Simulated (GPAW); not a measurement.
Wanted: an ASE script for a GPAW 26.7.0 run.

* Task: equation of state
* Functional: r2SCAN
* Potentials or basis: GPAW PAW data sets (gpaw-data 1.2.1)
* Cutoff: 800 eV
* Basis: pw
* k mesh: 10 × 10 × 10
* Occupations: fermi-dirac, width 0.05 eV
* Spin: no spin polarisation
* Maxiter: 150
* Eos scales: [0.94, 0.96, 0.98, 1.0, 1.02, 1.04, 1.06]

Crystal: ZrB.

```
CELL_PARAMETERS angstrom
0.00000 2.32500 2.32500
2.32500 0.00000 2.32500
2.32500 2.32500 0.00000
ATOMIC_POSITIONS crystal
Zr 0.00000 0.00000 0.00000
B 0.50000 0.50000 0.50000
```

One way to write it, as run:

run.py

```python
from ase import Atoms
from ase.eos import EquationOfState
from ase.io import Trajectory
from ase.units import GPa
from gpaw import GPAW, PW

atoms = Atoms(['Zr', 'B'],
              cell=[[0.0, 2.325, 2.325],
                    [2.325, 0.0, 2.325],
                    [2.325, 2.325, 0.0]],
              scaled_positions=[[0.0, 0.0, 0.0],
                                [0.5, 0.5, 0.5]],
              pbc=True)

traj = Trajectory('eos.traj', 'w')
volumes, energies = [], []
for x in [0.94, 0.96, 0.98, 1.0, 1.02, 1.04, 1.06]:
    a = atoms.copy()
    a.set_cell(atoms.cell * x**(1 / 3), scale_atoms=True)
    calc = GPAW(mode=PW(800),
                xc='MGGA_X_R2SCAN+MGGA_C_R2SCAN',
                kpts={'size': (10, 10, 10), 'gamma': True},
                occupations={'name': 'fermi-dirac', 'width': 0.05},
                nbands=17,
                convergence={'density': 1e-05, 'energy': 1e-05},
                maxiter=150,
                txt=f'eos-{x:.2f}.txt')
    a.calc = calc
    energies.append(a.get_potential_energy(force_consistent=True))
    volumes.append(a.get_volume())
    p = -a.get_stress()[:3].mean() / GPa
    calc.write(f'eos-{x:.2f}.gpw')
    traj.write(a)
    print(f'{x:.2f} {volumes[-1]:10.4f} A^3 {energies[-1]:14.6f} eV {p:9.3f} GPa', flush=True)

v0, e0, B = EquationOfState(volumes, energies, eos='birchmurnaghan').fit()
print(f'V0 = {v0:.4f} A^3, E0 = {e0:.6f} eV, B0 = {B / GPa:.2f} GPa')
```

Potentials or basis: GPAW PAW data sets (gpaw-data 1.2.1), pw.

Run with:

```console
$ OMP_NUM_THREADS=1 python run.py
```

Results of the run:

```
Equilibrium volume : outside the volumes run
```

Caveat: the PAW data sets were made with another functional, which shifts forces and pressure a little.

It took 9.7 min on 1 thread of Arm Neoverse V1, with other jobs on the host, peak memory 0.79 GiB.
